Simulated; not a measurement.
# Pb: candidate structures

Aim: relax 3 candidate structures of Pb by the same steps and rank them by energy.

Computed with an electronic-structure code (DFT r2SCAN, scalar-relativistic, plane waves, PAW, unless a step's input says otherwise).

**1. The structure to begin with**

Symmetry: I4/mmm, No. 139, tetragonal system. Conventional cell: a = 3.489 Å, b = 3.489 Å, c = 5.308 Å, α = 90.00°, β = 90.00°, γ = 90.00°. Pb (site symmetry 4/mmm) is surrounded by 12 Pb at 3.49 to 3.62 Å.

Coordinates:

```xyz
1
Lattice="-1.7446 1.7446 2.6541 1.7446 -1.7446 2.6541 1.7446 1.7446 -2.6541" Properties=species:S:1:pos:R:3 pbc="T T T"
Pb    0.0000    0.0000    0.0000
```

This is candidate A: indium (bct) type (I4/mmm, No. 139).

**2. A first look at the start (candidate A)**

input.yaml

```yaml
crystal:
  lattice:
    - [-1.7445679417, 1.7445679417, 2.6541056233]
    - [1.7445679417, -1.7445679417, 2.6541056233]
    - [1.7445679417, 1.7445679417, -2.6541056233]
  atoms:
    - { symbol: Pb, position: [0.0, 0.0, 0.0] }
basis:
  ecutwfc: 500
kpoints:
  mp_grid: { grid: [8, 8, 8] }
hamiltonian:
  xc: r2scan
scf:
  occupations: { method: gaussian, width: 0.1 }
  lower_state_search: "off"
output:
  forces: true
  stress: true
  eigenvalues: true
```

The program printed (excerpt; [...] marks lines left out):

```text
Warning: RAYON_NUM_THREADS=1 ignored (pool sized by the plan → 1); use --threads N
[...]
Pseudopotentials: kind: paw
Pseudopotential: Pb, paw, valence charge 14, recommended cutoff 500 eV (meta_gga), Pb.paw
Functional definition: r2SCAN
[...]
Crystal: 1 atoms, lattice volume = 32.311 Å³
Basis set: ecut = 500 eV, 821 PW (Γ), exchange–correlation on 108×108×108 points (64 copies of the dense FFT grid, shifted against one another)
Bands: 11, of which v1, the nominal top of the filled ones, is band 7 counted from 1 (6 counted from 0)
Symmetry: 16 space group operations
Space group: I4/mmm (ITA 139), of the structure as read, at distance tolerance 3.2e-5 Å
k-points: 59 of 512
[...]
SCF converged after 6 iterations
Free energy (F): -11920.862830 eV
[...]
E sigma→0 (E₀):  -11920.861706 eV
Entropy (-TS):   -0.002247 eV (-2.247 meV/atom)
Fermi energy:    9.852591 eV
[...]
--- Forces (eV/Å), atoms counted from 1 ---
  atom   1  Pb     0.00000000     0.00000000     0.00000000
[...]
--- Stress (GPa, compression-positive) ---
       -1.203546       0.000000       0.000000
        0.000000      -1.203546       0.000000
       -0.000000      -0.000000      -2.181595
  P = ⅓ Tr σ = -1.5296 GPa (-15.296 kbar)
--- Band table (eV; the first three rows and the last of 59) ---
  k-point 0: bands = ["-7.7999", "-7.7164", "-7.7164", "-7.6662", "-7.5866", "-1.8778", "17.1870", "17.1870", "17.2185", "20.3297", "21.4628"]
[...]
```

Run time: 3.5 s. Hardware: 1 thread of an x86-64 CPU, shared host; peak memory 0.43 GiB.

The probe gives pressure -1.5 GPa, largest force 0.00 eV/Å, gap on this mesh none (metal). By this gap the next run takes a mesh of 22×22×22.

**3. The relaxation (candidate A)**

Changes to input.yaml since step 2:

```diff
@@ -10,3 +10,3 @@
 kpoints:
-  mp_grid: { grid: [8, 8, 8] }
+  mp_grid: { grid: [22, 22, 22] }
 hamiltonian:
@@ -15,3 +15,2 @@
   occupations: { method: gaussian, width: 0.1 }
-  lower_state_search: "off"
 output:
@@ -20 +19,6 @@
   eigenvalues: true
+relax:
+  adjacent_minimum: "off"
+  f_tol: 0.01
+  max_steps: 80
+  cell: { stress_tol: 0.05 }
```

The program printed:

```text
Warning: RAYON_NUM_THREADS=1 ignored (pool sized by the plan → 1); use --threads N
Engine: dft, x86_64-unknown-linux-gnu
Pseudopotentials: kind: paw
Pseudopotential: Pb, paw, valence charge 14, recommended cutoff 500 eV (meta_gga), Pb.paw
Functional definition: r2SCAN
  parameter k0 = 0.174
  parameter k1 = 0.065
  parameter a1 = 4.9479
  exchange = r2scan_x(k0 = k0, k1 = k1, a1 = a1)
  correlation = r2scan_c
Crystal: 1 atoms, lattice volume = 32.311 Å³
Basis set: ecut = 500 eV, 821 PW (Γ), exchange–correlation on 108×108×108 points (64 copies of the dense FFT grid, shifted against one another)
Bands: 11, of which v1, the nominal top of the filled ones, is band 7 counted from 1 (6 counted from 0)
Symmetry: 16 space group operations
Space group: I4/mmm (ITA 139), of the structure as read, at distance tolerance 3.2e-5 Å
k-points: 834 of 10648
Non-local potential: Pb, projectors of the file, l = 0: 2, l = 1: 2, l = 2: 2, l = 3: 2
PAW form: soft (Blöchl's): semilocal exchange-correlation on the pseudo side does not see the compensation charge
PAW frozen core: Pb, regenerated for the run's functional (the file was generated under x = pbe(κ = 0.804, μ = 0.2195149727645171), c = pbe(β = 0.06672455060314922))
PAW one-centre angular grid: Pb, 590 points (default); XC on 160 Gauss nodes
Initial density: superposition of atomic densities (neutral atoms: chi_scale 0, normalization atom), corrected by the library's trained network
Initial wavefunctions: pseudopotential atomic-orbital guess
Functional: x = r2scan, c = r2scan; τ floored in thin density (d = 2e-4 eV/Å³)
SCF iter   1: F=—  HF=-11920.850609 eV  |F-HF|=—  |Δ(HF+E_count)|=         —  Δρ=6.44e-3  dr2=9.40e-3  dr2_τ=4.65e-4  ethr=1.77e-3  ⟨swp⟩=5.8  Hψ=62547  notcnv=0
preconditioner: auto → Kerker (q_TF=auto, 2.373 Å⁻¹)  [metal: Δε(μ)=0.004 eV  Ē_g=20.674 eV  σ=0.100 eV  W_gap=0.02  n_scr=10 (ndim 8)  ℏωp=24.4 eV  f_vac=0.000  D(μ)=0.46/eV (n_scr^D=0)]
SCF iter   2: F=—  HF=-11920.849031 eV  |F-HF|=—  |Δ(HF+E_count)|=   1.58e-3  Δρ=2.97e-3  dr2=2.16e-3  dr2_τ=5.64e-5  ethr=6.71e-5  ⟨swp⟩=2.8  Hψ=22644  notcnv=0  defer=23
SCF iter   3: F=—  HF=-11920.848608 eV  |F-HF|=—  |Δ(HF+E_count)|=   4.23e-4  Δρ=4.60e-4  dr2=1.18e-4  dr2_τ=1.79e-6  ethr=1.54e-5  ⟨swp⟩=2.4  Hψ=14909  notcnv=0  defer=23
SCF iter   4: F=—  HF=-11920.848714 eV  |F-HF|=—  |Δ(HF+E_count)|=   1.06e-4  Δρ=2.63e-4  dr2=2.59e-5  dr2_τ=3.56e-7  ethr=8.41e-7  ⟨swp⟩=2.1  Hψ=14243  notcnv=0  defer=23
SCF iter   5: F=—  HF=-11920.848735 eV  |F-HF|=—  |Δ(HF+E_count)|=   2.12e-5  Δρ=8.85e-5  dr2=2.45e-6  dr2_τ=9.69e-8  ethr=1.85e-7  ⟨swp⟩=2.2  Hψ=11305  notcnv=0  defer=23
SCF iter   6: F=-11920.848738 eV  HF=-11920.848737 eV  |F-HF|=1.52e-7  |Δ(HF+E_count)|=   2.39e-6  Δρ=1.45e-5  dr2=8.91e-8  dr2_τ=1.05e-9  ethr=7.14e-10  ⟨swp⟩=5.3  Hψ=52704  notcnv=0
SCF 1 converged in 6 iterations: F = -11920.848738 eV  dr2 = 8.91e-8
relax step   1: F+E_penalty+E_count = -11920.84873764 eV  Δ(F+E_penalty+E_count) = +0.000e0 eV  max|allowed force component| = 0.000e0 eV/Å  Δτ_max = 0.0000 Å  P = -1.497 GPa  Ω = 32.311 Å³  (6 SCF iters, dr2 threshold 1.00e-7 eV, accepted)
Crystal: 1 atoms, lattice volume = 31.206 Å³
Basis set: ecut = 500 eV, 781 PW (Γ), exchange–correlation on 108×108×108 points (64 copies of the dense FFT grid, shifted against one another)
Initial density: handed on by an earlier stage of this run
Initial wavefunctions: those handed on with the density
iter 1 solved again at ethr=4.15e-7 eV; its pass at ethr=3.10e-3 eV (dr2=5.81e-5 eV) is discarded
SCF iter   1: F=—  HF=-11920.831515 eV  |F-HF|=—  |Δ(HF+E_count)|=         —  Δρ=3.79e-4  dr2=5.95e-5  dr2_τ=6.70e-3  ethr=4.15e-7  ⟨swp⟩=2.1  Hψ=91498  notcnv=0
preconditioner: auto → none  [metal: Δε(μ)=0.014 eV  Ē_g=20.766 eV  σ=0.100 eV  W_gap=0.08  n_scr=8 (ndim 8)  ℏωp=24.9 eV  f_vac=0.000  D(μ)=0.44/eV (n_scr^D=0)]
SCF iter   2: F=—  HF=-11920.855253 eV  |F-HF|=—  |Δ(HF+E_count)|=   2.37e-2  Δρ=1.65e-4  dr2=6.62e-6  dr2_τ=3.95e-7  ethr=4.15e-7  ⟨swp⟩=2.8  Hψ=19140  notcnv=0
SCF iter   3: F=—  HF=-11920.855265 eV  |F-HF|=—  |Δ(HF+E_count)|=   1.25e-5  Δρ=8.37e-5  dr2=1.80e-6  dr2_τ=4.93e-8  ethr=4.73e-8  ⟨swp⟩=2.0  Hψ=10869  notcnv=0
SCF iter   4: F=-11920.855269 eV  HF=-11920.855269 eV  |F-HF|=2.58e-8  |Δ(HF+E_count)|=   3.21e-6  Δρ=4.43e-6  dr2=5.26e-9  dr2_τ=5.58e-10  ethr=7.14e-10  ⟨swp⟩=5.1  Hψ=52756  notcnv=0
SCF 2 converged in 4 iterations: F = -11920.855269 eV  dr2 = 5.26e-9
relax step   2: F+E_penalty+E_count = -11920.85526870 eV  Δ(F+E_penalty+E_count) = -6.531e-3 eV  max|allowed force component| = 0.000e0 eV/Å  Δτ_max = 0.0000 Å  P = -0.099 GPa  Ω = 31.206 Å³  energy of the carried Pulay correction = +3.075e-5 eV  (4 SCF iters, dr2 threshold 1.00e-7 eV, accepted)
Crystal: 1 atoms, lattice volume = 31.062 Å³
iter 1 solved again at ethr=3.68e-7 eV; its pass at ethr=3.10e-3 eV (dr2=5.15e-5 eV) is discarded
SCF iter   1: F=—  HF=-11920.854492 eV  |F-HF|=—  |Δ(HF+E_count)|=         —  Δρ=3.36e-4  dr2=5.14e-5  dr2_τ=5.34e-4  ethr=3.68e-7  ⟨swp⟩=2.3  Hψ=87432  notcnv=0
preconditioner: auto → none  [metal: Δε(μ)=0.017 eV  Ē_g=20.753 eV  σ=0.100 eV  W_gap=0.10  n_scr=8 (ndim 8)  ℏωp=24.9 eV  f_vac=0.000  D(μ)=0.47/eV (n_scr^D=0)]
SCF iter   2: F=—  HF=-11920.856019 eV  |F-HF|=—  |Δ(HF+E_count)|=   1.53e-3  Δρ=1.01e-4  dr2=2.52e-6  dr2_τ=2.65e-7  ethr=3.67e-7  ⟨swp⟩=2.0  Hψ=15030  notcnv=0
SCF iter   3: F=—  HF=-11920.856021 eV  |F-HF|=—  |Δ(HF+E_count)|=   2.09e-6  Δρ=6.24e-5  dr2=9.13e-7  dr2_τ=1.41e-8  ethr=1.80e-8  ⟨swp⟩=2.0  Hψ=10998  notcnv=0
SCF iter   4: F=-11920.856022 eV  HF=-11920.856022 eV  |F-HF|=7.43e-9  |Δ(HF+E_count)|=   9.21e-7  Δρ=9.47e-6  dr2=3.56e-8  dr2_τ=7.20e-10  ethr=7.14e-10  ⟨swp⟩=4.6  Hψ=53787  notcnv=0
SCF 3 converged in 4 iterations: F = -11920.856022 eV  dr2 = 3.56e-8
relax step   3: F+E_penalty+E_count = -11920.85602166 eV  Δ(F+E_penalty+E_count) = -7.530e-4 eV  max|allowed force component| = 0.000e0 eV/Å  Δτ_max = 0.0000 Å  P = +0.100 GPa  Ω = 31.062 Å³  energy of the carried Pulay correction = +3.476e-5 eV  (4 SCF iters, dr2 threshold 1.00e-7 eV, accepted)
Crystal: 1 atoms, lattice volume = 31.119 Å³
Basis set: ecut = 500 eV, 789 PW (Γ), exchange–correlation on 108×108×108 points (64 copies of the dense FFT grid, shifted against one another)
iter 1 solved again at ethr=1.22e-6 eV; its pass at ethr=3.10e-3 eV (dr2=1.71e-4 eV) is discarded
SCF iter   1: F=—  HF=-11920.853665 eV  |F-HF|=—  |Δ(HF+E_count)|=         —  Δρ=5.74e-4  dr2=1.45e-4  dr2_τ=1.23e-3  ethr=1.22e-6  ⟨swp⟩=2.0  Hψ=87586  notcnv=0
preconditioner: auto → none  [metal: Δε(μ)=0.003 eV  Ē_g=20.737 eV  σ=0.100 eV  W_gap=0.02  n_scr=8 (ndim 8)  ℏωp=24.9 eV  f_vac=0.000  D(μ)=0.49/eV (n_scr^D=0)]
SCF iter   2: F=—  HF=-11920.856874 eV  |F-HF|=—  |Δ(HF+E_count)|=   3.21e-3  Δρ=1.81e-4  dr2=8.46e-6  dr2_τ=8.20e-7  ethr=1.04e-6  ⟨swp⟩=2.0  Hψ=14874  notcnv=0
SCF iter   3: F=—  HF=-11920.856882 eV  |F-HF|=—  |Δ(HF+E_count)|=   7.27e-6  Δρ=1.12e-4  dr2=3.07e-6  dr2_τ=4.32e-8  ethr=6.04e-8  ⟨swp⟩=2.0  Hψ=10966  notcnv=0
SCF iter   4: F=-11920.856884 eV  HF=-11920.856884 eV  |F-HF|=1.69e-8  |Δ(HF+E_count)|=   2.77e-6  Δρ=1.58e-5  dr2=9.93e-8  dr2_τ=2.03e-9  ethr=7.14e-10  ⟨swp⟩=5.1  Hψ=56353  notcnv=0
SCF 4 converged in 4 iterations: F = -11920.856884 eV  dr2 = 9.93e-8
relax step   4: F+E_penalty+E_count = -11920.85688436 eV  Δ(F+E_penalty+E_count) = -8.627e-4 eV  max|allowed force component| = 0.000e0 eV/Å  Δτ_max = 0.0000 Å  P = +0.020 GPa  Ω = 31.119 Å³  energy of the carried Pulay correction = +3.300e-5 eV  (4 SCF iters, dr2 threshold 1.00e-7 eV, accepted)
Crystal: 1 atoms, lattice volume = 31.128 Å³
Basis set: ecut = 500 eV, 773 PW (Γ), exchange–correlation on 108×108×108 points (64 copies of the dense FFT grid, shifted against one another)
iter 1 solved again at ethr=1.62e-6 eV; its pass at ethr=3.10e-3 eV (dr2=2.27e-4 eV) is discarded
SCF iter   1: F=—  HF=-11920.852600 eV  |F-HF|=—  |Δ(HF+E_count)|=         —  Δρ=6.81e-4  dr2=2.02e-4  dr2_τ=1.86e-3  ethr=1.62e-6  ⟨swp⟩=2.0  Hψ=88019  notcnv=0
preconditioner: auto → none  [metal: Δε(μ)=0.004 eV  Ē_g=20.735 eV  σ=0.100 eV  W_gap=0.02  n_scr=8 (ndim 8)  ℏωp=24.9 eV  f_vac=0.000  D(μ)=0.50/eV (n_scr^D=0)]
SCF iter   2: F=—  HF=-11920.857384 eV  |F-HF|=—  |Δ(HF+E_count)|=   4.78e-3  Δρ=2.27e-4  dr2=1.38e-5  dr2_τ=1.22e-6  ethr=1.44e-6  ⟨swp⟩=2.0  Hψ=14949  notcnv=0
SCF iter   3: F=—  HF=-11920.857394 eV  |F-HF|=—  |Δ(HF+E_count)|=   1.03e-5  Δρ=1.43e-4  dr2=5.24e-6  dr2_τ=6.89e-8  ethr=9.87e-8  ⟨swp⟩=1.9  Hψ=10572  notcnv=0
SCF iter   4: F=—  HF=-11920.857398 eV  |F-HF|=—  |Δ(HF+E_count)|=   4.39e-6  Δρ=2.08e-5  dr2=1.72e-7  dr2_τ=2.89e-9  ethr=3.74e-8  ⟨swp⟩=2.1  Hψ=14004  notcnv=0
SCF iter   5: F=—  HF=-11920.857398 eV  |F-HF|=—  |Δ(HF+E_count)|=   3.64e-8  Δρ=1.40e-5  dr2=7.98e-8  dr2_τ=6.85e-10  ethr=4.58e-10  ⟨swp⟩=6.1  Hψ=48594  notcnv=0
SCF iter   6: F=-11920.857398 eV  HF=-11920.857398 eV  |F-HF|=6.82e-9  |Δ(HF+E_count)|=   1.88e-8  Δρ=6.99e-6  dr2=2.00e-8  dr2_τ=1.62e-10  ethr=4.58e-10  ⟨swp⟩=4.0  Hψ=27028  notcnv=0
SCF 5 converged in 6 iterations: F = -11920.857398 eV  dr2 = 2.00e-8
relax step   5: F+E_penalty+E_count = -11920.85739827 eV  Δ(F+E_penalty+E_count) = -5.139e-4 eV  max|allowed force component| = 0.000e0 eV/Å  Δτ_max = 0.0000 Å  P = +0.019 GPa  Ω = 31.128 Å³  energy of the carried Pulay correction = +3.256e-5 eV  (6 SCF iters, dr2 threshold 6.41e-8 eV, accepted)
Crystal: 1 atoms, lattice volume = 31.140 Å³
Basis set: ecut = 500 eV, 765 PW (Γ), exchange–correlation on 108×108×108 points (64 copies of the dense FFT grid, shifted against one another)
iter 1 solved again at ethr=1.06e-6 eV; its pass at ethr=3.10e-3 eV (dr2=1.48e-4 eV) is discarded
SCF iter   1: F=—  HF=-11920.854457 eV  |F-HF|=—  |Δ(HF+E_count)|=         —  Δρ=5.33e-4  dr2=1.23e-4  dr2_τ=1.18e-3  ethr=1.06e-6  ⟨swp⟩=2.0  Hψ=86696  notcnv=0
preconditioner: auto → none  [metal: Δε(μ)=0.012 eV  Ē_g=20.734 eV  σ=0.100 eV  W_gap=0.07  n_scr=8 (ndim 8)  ℏωp=24.9 eV  f_vac=0.000  D(μ)=0.50/eV (n_scr^D=0)]
SCF iter   2: F=—  HF=-11920.857510 eV  |F-HF|=—  |Δ(HF+E_count)|=   3.05e-3  Δρ=1.83e-4  dr2=9.04e-6  dr2_τ=7.75e-7  ethr=8.79e-7  ⟨swp⟩=2.0  Hψ=14966  notcnv=0
SCF iter   3: F=—  HF=-11920.857516 eV  |F-HF|=—  |Δ(HF+E_count)|=   6.52e-6  Δρ=1.17e-4  dr2=3.51e-6  dr2_τ=4.49e-8  ethr=6.45e-8  ⟨swp⟩=1.8  Hψ=10412  notcnv=0
SCF iter   4: F=—  HF=-11920.857519 eV  |F-HF|=—  |Δ(HF+E_count)|=   2.80e-6  Δρ=1.83e-5  dr2=1.33e-7  dr2_τ=1.94e-9  ethr=2.51e-8  ⟨swp⟩=2.1  Hψ=14000  notcnv=0
SCF iter   5: F=—  HF=-11920.857519 eV  |F-HF|=—  |Δ(HF+E_count)|=   3.51e-8  Δρ=1.14e-5  dr2=5.21e-8  dr2_τ=4.48e-10  ethr=9.50e-10  ⟨swp⟩=2.0  Hψ=13696  notcnv=0
SCF iter   6: F=—  HF=-11920.857519 eV  |F-HF|=—  |Δ(HF+E_count)|=   1.27e-8  Δρ=6.00e-6  dr2=1.47e-8  dr2_τ=1.29e-10  ethr=3.72e-10  ⟨swp⟩=1.0  Hψ=9180  notcnv=0
SCF iter   7: F=-11920.857519 eV  HF=-11920.857519 eV  |F-HF|=2.22e-9  |Δ(HF+E_count)|=   4.16e-9  Δρ=3.69e-6  dr2=5.45e-9  dr2_τ=4.66e-11  ethr=6.54e-11  ⟨swp⟩=5.3  Hψ=39770  notcnv=0
SCF 6 converged in 7 iterations: F = -11920.857519 eV  dr2 = 5.45e-9
relax step   6: F+E_penalty+E_count = -11920.85751926 eV  Δ(F+E_penalty+E_count) = -1.210e-4 eV  max|allowed force component| = 0.000e0 eV/Å  Δτ_max = 0.0000 Å  P = +0.005 GPa  Ω = 31.140 Å³  energy of the carried Pulay correction = +3.210e-5 eV  (7 SCF iters, dr2 threshold 9.16e-9 eV, accepted)
Initial wavefunctions: pseudopotential atomic-orbital guess (no wavefunctions were taken with the density)
iter 1 solved again at ethr=1.01e-8 eV; its pass at ethr=3.10e-3 eV (dr2=1.41e-6 eV) is discarded
SCF iter   1: F=—  HF=-11920.857507 eV  |F-HF|=—  |Δ(HF+E_count)|=         —  Δρ=1.46e-5  dr2=1.23e-8  dr2_τ=8.38e-8  ethr=1.01e-8  ⟨swp⟩=3.2  Hψ=90662  notcnv=0
preconditioner: auto → none  [metal: Δε(μ)=0.007 eV  Ē_g=20.734 eV  σ=0.100 eV  W_gap=0.04  n_scr=8 (ndim 8)  ℏωp=24.9 eV  f_vac=0.000  D(μ)=0.50/eV (n_scr^D=0)]
SCF iter   2: F=—  HF=-11920.857507 eV  |F-HF|=—  |Δ(HF+E_count)|=   1.68e-7  Δρ=7.16e-6  dr2=3.37e-9  dr2_τ=1.17e-9  ethr=8.80e-11  ⟨swp⟩=2.0  Hψ=15056  notcnv=0
SCF iter   3: F=—  HF=-11920.857507 eV  |F-HF|=—  |Δ(HF+E_count)|=   2.36e-8  Δρ=5.96e-7  dr2=8.19e-11  dr2_τ=1.64e-11  ethr=2.41e-11  ⟨swp⟩=2.1  Hψ=14227  notcnv=0
SCF iter   4: F=-11920.857507 eV  HF=-11920.857507 eV  |F-HF|=7.28e-11  |Δ(HF+E_count)|=  4.37e-10  Δρ=1.40e-7  dr2=2.20e-12  dr2_τ=1.50e-12  ethr=1.00e-12  ⟨swp⟩=7.4  Hψ=50121  notcnv=0
SCF 7 converged in 4 iterations: F = -11920.857507 eV  dr2 = 2.20e-12
relax step   7: F+E_penalty+E_count = -11920.85750724 eV  Δ(F+E_penalty+E_count) = +1.202e-5 eV  max|allowed force component| = 0.000e0 eV/Å  Δτ_max = 0.0000 Å  P = +0.005 GPa  Ω = 31.140 Å³  stress off target by 2.01e-2 GPa  SCF on the basis re-selected at this cell (its energy is not comparable with the rows above)  (4 SCF iters)
basis re-selected at this cell: Δ(F+E_penalty+E_count) = +1.202e-5 eV, ΔP = -0.000 GPa vs the last step (what re-selecting the basis moved, of the pressure what is left beyond the Pulay correction that the steps carried, after the strain that the cell walked since its last selection, with what the two solves' SCF thresholds leave and, on support functions, any second-order correction that the steps lacked; it is no measure of the basis error at this ecutwfc). This SCF's stress stands 2.01e-2 GPa from its target on what of the cell is left free (relax.cell.stress_tol is 5.00e-2 GPa) and its largest allowed force component is 0.00e0 eV/Å (relax.f_tol is 1.00e-2 eV/Å): within both
SCF converged after 4 iterations
Free energy (F): -11920.857507 eV
Harris-Foulkes:  -11920.857507 eV  (|F-HF|=7.28e-11)
Internal energy: -11920.855018 eV  (E = F + TS)
E sigma→0 (E₀):  -11920.856263 eV
Entropy (-TS):   -0.002489 eV (-2.489 meV/atom)
Fermi energy:    10.548700 eV
--- Per-component energies (eV) ---
  E_band       = -50.530946
  E_kinetic    = 288.250174
  E_local      = -1034.918422  (includes V_loc(G=0)·N_el)
  E_nonlocal   = 350.317527
  E_hartree    = 411.762323
  E_xc         = -207.927469
  E_vxc        = -144.898673  (∫ρ·V_xc dr)
  E_paw        = -10433.776684  (= ΣΔE_a)
  E_vpaw       = -343.556041  (= ΣTr[D̂ρ^β])
  E_aug_tail   = 0.000019  (compensation charges beyond the density's cutoff)
  E_vtau       = 10.749831  (kinetic-family band-sum trace: ∫τ·v_τ [+ j·A + Jᵃ·Aᵃ] dr)
  E_ewald      = -1295.527989
  E_core_change = 0.965502  (= ΣΔE_core)
  E_smearing   = -0.002489  (= −TS)
  E_closure    = 0.000000  (closes the sum)
  Σ components = -11920.857507   (vs F -11920.857507, Δ=0.00e0)
--- Forces (eV/Å), atoms counted from 1 ---
  atom   1  Pb    -0.00000000     0.00000000     0.00000000
  max |Σ_I F_I| component: 1.60e-31 eV/Å
--- Stress (GPa, compression-positive) ---
       -0.002817      -0.000000      -0.000000
       -0.000000      -0.002817       0.000000
       -0.000000      -0.000000       0.020058
  P = ⅓ Tr σ = 0.0048 GPa (0.048 kbar)
--- Band table (eV; the first three rows and the last of 834) ---
  k-point 0: bands = ["-7.2422", "-7.2422", "-7.2396", "-7.1075", "-7.1051", "-1.5952", "18.0227", "18.0264", "18.0264", "20.8394", "22.4691"]
  k-point 1: bands = ["-7.2455", "-7.2364", "-7.2339", "-7.1104", "-7.1031", "-1.5410", "17.6594", "17.7775", "17.7818", "20.6115", "22.8860"]
  k-point 2: bands = ["-7.2550", "-7.2193", "-7.2171", "-7.1201", "-7.0961", "-1.3785", "16.8092", "17.1727", "17.1785", "20.1249", "23.1767"]
  k-point 833: bands = ["-7.4008", "-7.3110", "-6.9846", "-6.9372", "-6.9372", "3.5290", "7.1672", "12.5802", "12.5802", "16.3276", "17.4256"]
--- Relaxed structure (6 steps of the walk, 6 accepted, 1 SCFs on fresh bases) ---
  F+E_penalty+E_count = -11920.85750724 eV   max|allowed force component| = 0.000e0 eV/Å   (the final SCF, on the basis selected at the relaxed cell)
  cell:  # Å, volume = 31.1395 Å³
    - [-1.7669584709560375, 1.7669584709560375, 2.4934421251679377]
    - [1.7669584709560375, -1.7669584709560375, 2.4934421251679377]
    - [1.7669584709560375, 1.7669584709560375, -2.4934421251679377]
  atoms:
    - { symbol: Pb, position: [0.0, 0.0, 0.0] }
```

Run time: 4.2 min. Hardware: 1 thread of an x86-64 CPU, shared host; peak memory 0.83 GiB.

The steps of the relaxation:

```csv
step,E - E(step 1) (eV/cell),largest force component (eV/Å),pressure (GPa),volume (Å³)
1,0.0000,0.0000,-1.50,32.31
2,-0.0065,0.0000,-0.10,31.21
3,-0.0073,0.0000,0.10,31.06
4,-0.0081,0.0000,0.02,31.12
5,-0.0087,0.0000,0.02,31.13
6,-0.0088,0.0000,0.01,31.14
7,-0.0088,0.0000,0.00,31.14
```

Step 1 is the start. Step 7 repeats the geometry before it on a plane-wave basis chosen anew for that cell, so its energy need not be comparable with the rows above.

Lengths and angles in the start's conventional setting:

|  | before | after | change |
| --- | --- | --- | --- |
| a (Å) | 3.489 | 3.534 | +1.3 % |
| b (Å) | 3.489 | 3.534 | +1.3 % |
| c (Å) | 5.308 | 4.987 | -6.1 % |
| volume (Å³/atom) | 32.31 | 31.14 | -3.6 % |
| shortest distance (Å) | 3.489 | 3.530 | +1.2 % |
| space group (0.01 Å) | I4/mmm | I4/mmm | same |

The run keeps the 16 symmetry operations of the start, so it could not have lowered the symmetry.

**4. Candidate B: alpha-mercury type (R-3m, No. 166)**

It takes space group R-3m (No. 166, trigonal). Conventional cell: a = 3.766 Å, b = 3.766 Å, c = 7.296 Å, α = 90.00°, β = 90.00°, γ = 120.00°. Around Pb (site symmetry -3m) lie 6 Pb at 3.26 Å.

```xyz
1
Lattice="1.8832 1.0873 2.4319 -1.8832 1.0873 2.4319 0.0000 -2.1746 2.4319" Properties=species:S:1:pos:R:3 pbc="T T T"
Pb    0.0000    0.0000    0.0000
```

**5. A first look at the start (candidate B)**

input.yaml

```yaml
crystal:
  lattice:
    - [1.8832410044, 1.0872897008, 2.4318839864]
    - [-1.8832410044, 1.0872897008, 2.4318839864]
    - [0.0, -2.1745794016, 2.4318839864]
  atoms:
    - { symbol: Pb, position: [0.0, 0.0, 0.0] }
basis:
  ecutwfc: 500
kpoints:
  mp_grid: { grid: [6, 6, 6] }
hamiltonian:
  xc: r2scan
scf:
  occupations: { method: gaussian, width: 0.1 }
  lower_state_search: "off"
output:
  forces: true
  stress: true
  eigenvalues: true
```

The program printed (excerpt; [...] marks lines left out):

```text
Warning: RAYON_NUM_THREADS=1 ignored (pool sized by the plan → 1); use --threads N
[...]
Pseudopotentials: kind: paw
Pseudopotential: Pb, paw, valence charge 14, recommended cutoff 500 eV (meta_gga), Pb.paw
Functional definition: r2SCAN
[...]
Crystal: 1 atoms, lattice volume = 29.878 Å³
Basis set: ecut = 500 eV, 741 PW (Γ), exchange–correlation on 96×96×96 points (64 copies of the dense FFT grid, shifted against one another)
[...]
Fermi energy:    11.053996 eV
[...]
--- Forces (eV/Å), atoms counted from 1 ---
  atom   1  Pb     0.00000000     0.00000000     0.00000000
[...]
--- Stress (GPa, compression-positive) ---
        1.897444       0.000000       0.000000
        0.000000       1.897444       0.000000
        0.000000       0.000000       6.248436
  P = ⅓ Tr σ = 3.3478 GPa (33.478 kbar)
--- Band table (eV; the first three rows and the last of 32) ---
  k-point 0: bands = ["-6.8921", "-6.8921", "-6.5232", "-6.4813", "-6.4813", "-1.3935", "17.4145", "17.4145", "18.7339", "21.8462", "22.6577"]
[...]
```

Run time: 2.2 s. Hardware: 1 thread of an x86-64 CPU, shared host; peak memory 0.39 GiB.

From the probe: pressure 3.3 GPa, largest force 0.00 eV/Å, gap on this mesh none (metal). By this gap the next run takes a mesh of 18×18×18.

[end of part 1 of 2]
